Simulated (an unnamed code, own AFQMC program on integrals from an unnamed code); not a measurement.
# The oxygen atom (triplet): quantum Monte Carlo beside coupled cluster, cc-pVDZ, part 2 of 2

unnamed code, Gaussian basis, and an in-house AFQMC program on its integrals; all values are calculated; cc-pVDZ, frozen cores. Earlier steps stand in the parts before.

## Step 14: Phaseless AFQMC, CISD trial on UHF

It reads the integrals that the CCSD(T) run on this determinant wrote.

The run is started by

```
> afqmc ham --method phaseless --trial cisd --walkers 4000 --populations 20 --least-time 60 --time-step 0.005 --steps-per-block 50 --equilibration-blocks 28 --max-blocks 4000 --target-error 9e-05 --factor-cut 1e-05 --start spin_pure --seed 4205 --release-times 0.24,0.5,1,1.5 --release-step 0.02 --release-every 3 --taylor-order 6
```

Standard output:

```text
orbitals 13  electrons 4 2  factors 70 of 71
reference energy -74.79216602 Eh
CCSD correlation -0.11703401 Eh in 8 cycles, weight of the determinant in the CISD state 0.9712
energy of the start -74.909179 Eh
 block  time / (1/Eh)  mean weight  energy / Eh
     1     0.250  1.0001  -74.909121
     2     0.500  1.0001  -74.909618
     3     0.750  1.0001  -74.909986
     4     1.000  1.0002  -74.910052
     5     1.250  1.0002  -74.910007
     6     1.500  1.0001  -74.910062
     7     1.750  1.0000  -74.910149
     8     2.000  0.9999  -74.910228
     9     2.250  1.0002  -74.910241
    10     2.500  0.9999  -74.910197
    11     2.750  0.9998  -74.910182
    12     3.000  1.0003  -74.910202
    13     3.250  1.0000  -74.910172
    14     3.500  0.9999  -74.910089
    15     3.750  0.9998  -74.909912
    16     4.000  0.9998  -74.909988
    17     4.250  0.9996  -74.910109
    18     4.500  1.0000  -74.910129
    19     4.750  0.9998  -74.909944
    20     5.000  0.9999  -74.910118
    21     5.250  0.9999  -74.910047
    22     5.500  1.0000  -74.910212
    23     5.750  0.9999  -74.910054
    24     6.000  1.0003  -74.910003
    25     6.250  1.0000  -74.910128
    26     6.500  0.9997  -74.910036
    27     6.750  1.0000  -74.910149
    28     7.000  1.0002  -74.910097
    29     7.250  1.0001  -74.910080
    30     7.500  1.0000  -74.910064
    31     7.750  0.9999  -74.910213
    32     8.000  0.9998  -74.910125
    33     8.250  1.0002  -74.910135
    34     8.500  1.0000  -74.910036
    35     8.750  1.0002  -74.910115
    36     9.000  1.0000  -74.910306
    37     9.250  1.0001  -74.910503
    38     9.500  1.0001  -74.910335
    39     9.750  0.9999  -74.910248
    40    10.000  0.9999  -74.910138
    41    10.250  1.0000  -74.910003
    42    10.500  1.0000  -74.909999
    43    10.750  1.0002  -74.910262
    44    11.000  0.9998  -74.910240
    45    11.250  0.9996  -74.910065
    46    11.500  0.9996  -74.910266
    47    11.750  1.0001  -74.910130
    48    12.000  0.9999  -74.909979
    49    12.250  1.0000  -74.909939
    50    12.500  1.0001  -74.909949
    51    12.750  0.9996  -74.910048
    52    13.000  1.0004  -74.910164
    53    13.250  0.9998  -74.910174
    54    13.500  0.9997  -74.910116
    55    13.750  1.0000  -74.910074
    56    14.000  0.9997  -74.910133
    57    14.250  1.0002  -74.910032
    58    14.500  0.9998  -74.910132
    59    14.750  1.0002  -74.910181
    60    15.000  0.9999  -74.910278
    61    15.250  1.0001  -74.910178
    62    15.500  1.0004  -74.910078
    63    15.750  1.0004  -74.910009
    64    16.000  0.9999  -74.910111
    65    16.250  0.9998  -74.910207
    66    16.500  0.9997  -74.909959
    67    16.750  1.0002  -74.910019
    68    17.000  0.9998  -74.910057
    69    17.250  1.0004  -74.910087
    70    17.500  0.9996  -74.910274
    71    17.750  1.0000  -74.910092
    72    18.000  1.0002  -74.909924
    73    18.250  0.9994  -74.909944
    74    18.500  1.0001  -74.910112
    75    18.750  1.0001  -74.910098
    76    19.000  0.9996  -74.910204
    77    19.250  1.0002  -74.910207
    78    19.500  1.0001  -74.909909
error from the spread of 20 populations
released: time / (1/Eh)  energy / Eh  error  mean overlap
  0.24  -74.910150  0.000021  0.9996
  0.50  -74.910136  0.000014  1.0013
  1.00  -74.910060  0.000083  0.9982
  1.50  -74.910210  0.000020  0.9895
energy -74.910119 +/- 0.000017 Eh
```

Energy -2038.4082 ± 0.0005 eV. Caveats: constraint bias not in the error.

## Step 15: Phaseless AFQMC, single-determinant trial on UHF

It reads the integrals that the CCSD(T) run on this determinant wrote.

The run is started by

```
> afqmc ham --method phaseless --trial hf --walkers 4000 --populations 20 --least-time 40 --time-step 0.005 --steps-per-block 20 --equilibration-blocks 112 --max-blocks 4000 --target-error 0.00045 --factor-cut 1e-05 --start spin_pure --seed 6931 --taylor-order 6
```

Standard output:

```text
orbitals 13  electrons 4 2  factors 70 of 71
reference energy -74.79216602 Eh
CCSD correlation -0.11703401 Eh in 8 cycles, weight of the determinant in the CISD state 0.9712
energy of the start -74.792287 Eh
 block  time / (1/Eh)  mean weight  energy / Eh
     1     0.100  1.0010  -74.833550
     2     0.200  1.0010  -74.860649
     3     0.300  1.0010  -74.875833
     4     0.400  1.0009  -74.887228
     5     0.500  1.0007  -74.892631
     6     0.600  1.0005  -74.899578
     7     0.700  1.0004  -74.903638
     8     0.800  1.0008  -74.906931
     9     0.900  1.0001  -74.908136
    10     1.000  1.0001  -74.911213
    13     1.300  1.0001  -74.914114
    19     1.900  1.0001  -74.911126
    25     2.500  1.0000  -74.911709
    31     3.100  0.9997  -74.911327
    37     3.700  1.0002  -74.909383
    43     4.300  0.9997  -74.913551
    49     4.900  1.0002  -74.912615
    55     5.500  1.0002  -74.907316
    61     6.100  0.9997  -74.910302
    67     6.700  0.9998  -74.905522
    73     7.300  1.0000  -74.908734
    79     7.900  0.9996  -74.908004
    85     8.500  1.0001  -74.907987
    91     9.100  1.0001  -74.910905
    97     9.700  1.0001  -74.907381
   103    10.300  0.9999  -74.906539
   109    10.900  1.0000  -74.910581
   115    11.500  0.9998  -74.907457
   121    12.100  1.0002  -74.907242
   127    12.700  1.0003  -74.909067
   133    13.300  1.0001  -74.907841
   139    13.900  1.0001  -74.910786
   145    14.500  0.9998  -74.905478
   151    15.100  0.9997  -74.908480
   157    15.700  1.0002  -74.910311
   163    16.300  0.9995  -74.907630
   169    16.900  1.0003  -74.906059
   175    17.500  1.0002  -74.908902
   181    18.100  0.9998  -74.906281
   187    18.700  1.0002  -74.908078
   193    19.300  1.0006  -74.906137
   199    19.900  1.0002  -74.906445
   205    20.500  0.9998  -74.908939
   211    21.100  1.0000  -74.904975
   217    21.700  0.9999  -74.909418
   223    22.300  1.0001  -74.906403
   229    22.900  0.9996  -74.910447
   235    23.500  0.9999  -74.907659
   241    24.100  0.9999  -74.908709
   247    24.700  1.0001  -74.907989
   253    25.300  1.0001  -74.907920
   259    25.900  0.9998  -74.902953
error from the spread of 20 populations
energy -74.907670 +/- 0.000412 Eh
```

Energy -2038.3415 ± 0.0112 eV. Caveats: constraint bias not in the error.

## Step 16: Free-projection AFQMC, CISD trial on UHF

It reads the integrals that the CCSD(T) run on this determinant wrote.

The run is started by

```
> afqmc ham --method free --trial cisd --walkers 4000 --time-step 0.03 --max-blocks 4000 --target-error 0.00018 --factor-cut 1e-05 --seed 4567 --times 0,0.3,0.6,1.2,1.8,2.4,3.6,4.8,6 --taylor-order 8
```

Standard output:

```text
orbitals 13  electrons 4 2  factors 70 of 71
reference energy -74.79216602 Eh
CCSD correlation -0.11703401 Eh in 8 cycles, weight of the determinant in the CISD state 0.9712
repeat  energy at the last time / Eh  error
    10  -74.910197  0.000032
    20  -74.910187  0.000025
    30  -74.910177  0.000019
time / (1/Eh)  energy / Eh  error  mean overlap
  0.00  -74.909203  0.000005  1.0297
  0.30  -74.909979  0.000009  1.0299
  0.60  -74.910110  0.000008  1.0294
  1.20  -74.910156  0.000011  1.0266
  1.80  -74.910150  0.000010  1.0269
  2.40  -74.910143  0.000010  1.0286
  3.60  -74.910146  0.000015  1.0278
  4.80  -74.910185  0.000015  1.0245
  6.00  -74.910177  0.000018  1.0158
energy -74.910177 +/- 0.000018 Eh
```

Hardware: 1 × NVIDIA H100 80GB HBM3 with 2 threads of AMD EPYC 7R13 (Zen 3), shared host.

Energy -2038.4098 ± 0.0005 eV. Caveats: remainder of the start not in the error.

## Step 17: AFQMC on the ladder

The full CI on restricted orbitals is not used as the yardstick for these unrestricted rows.

On the UHF determinant, counted from CCSDTQ (a yardstick, not exact):

```csv
level,energy (eV),from CCSDTQ (meV),statistical error (meV)
HF,-2035.1985,+3210.2,
MP2,-2037.9731,+435.6,
CCSD,-2038.3832,+25.6,
CCSD(T),-2038.4036,+5.2,
CCSDT(Q),-2038.4085,+0.3,
CCSDTQ,-2038.4088,0.0,
"Phaseless AFQMC, CISD trial, step 0.005, 4000 walkers",-2038.4082,+0.6,0.5
"Phaseless AFQMC, single-determinant trial, step 0.005, 4000 walkers",-2038.3415,+67.2,11.2
"Free-projection AFQMC, CISD trial, step 0.03, 4000 walkers",-2038.4098,-1.0,0.5
```

The functionals' totals stand on their own zeros and serve differences with other points: PBE -2040.348 eV; r2SCAN -2041.732 eV; PBE0 -2040.665 eV; B3LYP -2042.718 eV; wB97M-V -2042.199 eV; B2PLYP -2041.239 eV.

## Step 18: Results

The summary covers parts 1 to 2.

```
                                                    quantity             value
                                  CCSD(T) on UHF from CCSDTQ          +5.2 meV
              Phaseless AFQMC, CISD trial on UHF from CCSDTQ    +0.6 ± 0.5 meV
Phaseless AFQMC, single-determinant trial on UHF from CCSDTQ  +67.2 ± 11.2 meV
        Free-projection AFQMC, CISD trial on UHF from CCSDTQ    -1.0 ± 0.5 meV
```

**Reading.** On UHF the phaseless walk with the CISD trial lies +0.6 meV from CCSDTQ, within three error bars. A single-determinant trial moves the result by +66.6 meV. Free projection has no constraint; at the last time it gives -1.0 ± 0.5 meV, and from a start that isn't spin pure other spins can mix in. Error bars are statistical and leave out the constraint, the time step and what remains of the start.
